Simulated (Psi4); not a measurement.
# CaF (SMILES [F][Ca]) at UTPSS/6-31+G(d,p) (spherical functions, sweep point 5)

What is the vertical ionisation energy of CaF at UTPSS/6-31+G** (spherical functions, sweep point 5)? 

The results are computed with Psi4 1.11.

### 1 The structure to begin with

The species is CaF (2 atoms), meant as a doublet with charge 0. SMILES: `[F][Ca]`. Geometry: a GFN2-xTB relaxation, a rough one for these elements and not checked as a minimum.

Bond lengths: F1–Ca2 1.853 Å.

### 2 A single-point energy at UTPSS/6-31+G(d,p) (spherical functions, sweep point 5)

Contents of calc.py:

```python
import psi4

psi4.set_memory('1600 MB')
psi4.set_num_threads(1)
psi4.core.set_output_file('caf.out', False)

m = psi4.geometry("""
0 2
F      0.00000000     0.00000000     0.00000000
Ca     0.00000000     0.00000000     3.50156802
units au
symmetry c1
""")

psi4.set_options({
    'reference': 'uks',
    'puream': True,
    'scf_type': 'pk',
    'dft_radial_points': 99,
    'dft_spherical_points': 590,
    'maxiter': 150,
})

E, wfn = psi4.energy('tpss/6-31+G**', molecule=m, return_wfn=True)
print(f'total energy {E:.8f} hartree = {E * 27.211386:.5f} eV')
```

The run is started by

```sh
$ python calc.py
```

caf.out:

```text
[...]
  Running in c1 symmetry.
[...]
  Nuclear repulsion =   51.405541452254866
[...]
  Multiplicity = 2
[...]
  Nalpha       = 15
  Nbeta        = 14
[...]
    Number of basis functions: 44
[...]
   @UKS iter   1:  -777.21546145805269   -3.43191e-01   1.65983e-02 ADIIS/DIIS
[...]
   @UKS iter   9:  -777.42483208518058   -1.70712e-09   2.40601e-07 DIIS
[...]
   @S^2 Observed:                7.500654582E-01
[...]
    Orbital Energies [Eh]
    ---------------------
    Alpha Occupied:
       1A   -144.722939     2A    -24.306351     3A    -15.167174
       4A    -12.315794     5A    -12.315794     6A    -12.313654
       7A     -1.741016     8A     -1.078547     9A     -1.043066
      10A     -1.043066    11A     -0.927974    12A     -0.273717
      13A     -0.273717    14A     -0.268697    15A     -0.135883
    Alpha Virtual:
      16A     -0.048332    17A     -0.048332    18A     -0.018168
      19A     -0.004043    20A      0.011096    21A      0.011096
      22A      0.019283    23A      0.085198    24A      0.122149
      25A      0.122149    26A      0.134566    27A      0.160435
[...]
  @UKS Final Energy:  -777.42483208518058
   => Energetics <=
    Nuclear Repulsion Energy =             51.4055414522548659
    One-Electron Energy =               -1170.2039439241766559
    Two-Electron Energy =                 388.0496240384706539
    DFT Exchange-Correlation Energy =     -46.6760536517296174
    Empirical Dispersion Energy =           0.0000000000000000
    VV10 Nonlocal Energy =                  0.0000000000000000
    Total Energy =                       -777.4248320851805829
[...]
 Multipole Moments:
 ------------------------------------------------------------------------------------
     Multipole            Electronic (a.u.)      Nuclear  (a.u.)        Total (a.u.)
 ------------------------------------------------------------------------------------
 L = 1.  Multiply by 2.5417464519 to convert [e a0] to [Debye]
 Dipole X            :          0.0000000            0.0000000            0.0000000
 Dipole Y            :          0.0000000            0.0000000            0.0000000
 Dipole Z            :         -0.0339171            1.2058556            1.1719386
 Magnitude           :                                                    1.1719386
[...]
```

On the terminal:

```text
total energy -777.42483209 hartree = -21154.80719 eV
```

Run time: 8.4 s. Hardware: 1 thread of Intel Xeon Platinum 8488C (Sapphire Rapids), shared host; peak memory 0.54 GiB.

### 3 The singlet cation, same level

Contents of job.py:

```python
import psi4

psi4.set_memory('1600 MB')
psi4.set_num_threads(1)
psi4.core.set_output_file('run.log', False)

mol = psi4.geometry("""
1 1
F      0.00000000     0.00000000     0.00000000
Ca     0.00000000     0.00000000     3.50156802
units au
symmetry c1
""")

psi4.set_options({
    'puream': True,
    'scf_type': 'pk',
    'dft_radial_points': 99,
    'dft_spherical_points': 590,
})

E = psi4.energy('tpss/6-31+G**')
print('E =', round(E, 9))
```

The run is started by

```sh
$ python job.py
```

run.log:

```text
[...]
  Running in c1 symmetry.
[...]
  Nuclear repulsion =   51.405541452254866
[...]
  Multiplicity = 1
[...]
  Nalpha       = 14
  Nbeta        = 14
[...]
    Number of basis functions: 44
[...]
   @RKS iter   1:  -777.01544578533844   -1.43176e-01   1.63335e-02 ADIIS/DIIS
[...]
   @RKS iter   8:  -777.20641973679665   -8.84484e-10   4.17519e-08 DIIS
[...]
    Orbital Energies [Eh]
    ---------------------
    Doubly Occupied:
       1A   -144.994627     2A    -24.488599     3A    -15.434893
       4A    -12.583699     5A    -12.583699     6A    -12.581984
       7A     -1.999985     8A     -1.317852     9A     -1.299652
      10A     -1.299652    11A     -1.124774    12A     -0.452522
      13A     -0.452522    14A     -0.448838
[...]
  @RKS Final Energy:  -777.20641973679665
   => Energetics <=
    Nuclear Repulsion Energy =             51.4055414522548659
    One-Electron Energy =               -1163.4438365771466124
    Two-Electron Energy =                 381.3496135716500248
    DFT Exchange-Correlation Energy =     -46.5177381835550250
    Empirical Dispersion Energy =           0.0000000000000000
    VV10 Nonlocal Energy =                  0.0000000000000000
    Total Energy =                       -777.2064197367966472
[...]
 Multipole Moments:
 ------------------------------------------------------------------------------------
     Multipole            Electronic (a.u.)      Nuclear  (a.u.)        Total (a.u.)
 ------------------------------------------------------------------------------------
 L = 1.  Multiply by 2.5417464519 to convert [e a0] to [Debye]
 Dipole X            :         -0.0000000            0.0000000           -0.0000000
 Dipole Y            :         -0.0000000            0.0000000           -0.0000000
 Dipole Z            :          2.5205433            1.2058556            3.7263989
 Magnitude           :                                                    3.7263989
[...]
```

The script printed:

```text
E = -777.206419737
```

It took 5.7 s on 1 thread of Intel Xeon Platinum 8488C (Sapphire Rapids), shared host; peak memory 0.54 GiB.

### 4 What came out

Level: UTPSS/6-31+G** (spherical functions, sweep point 5).

| quantity | value |
| --- | --- |
| doublet CaF: total energy | -777.42483 Eh |
| doublet CaF: dipole moment | 2.98 D |
| doublet CaF: HOMO energy (highest over α and β) | -3.70 eV |
| doublet CaF: LUMO energy (lowest over α and β) | -3.14 eV |
| doublet CaF: ⟨S²⟩ | 0.750 |
| singlet cation: total energy | -777.20642 Eh |
| singlet cation: HOMO energy | -12.21 eV |
| singlet cation: LUMO energy | -8.15 eV |
| singlet cation: HOMO–LUMO gap | 4.07 eV |
| vertical ionisation energy (to the singlet cation) | 5.943 eV |

What this shows: Removing an electron at fixed nuclei costs 5.94 eV (573 kJ/mol). 
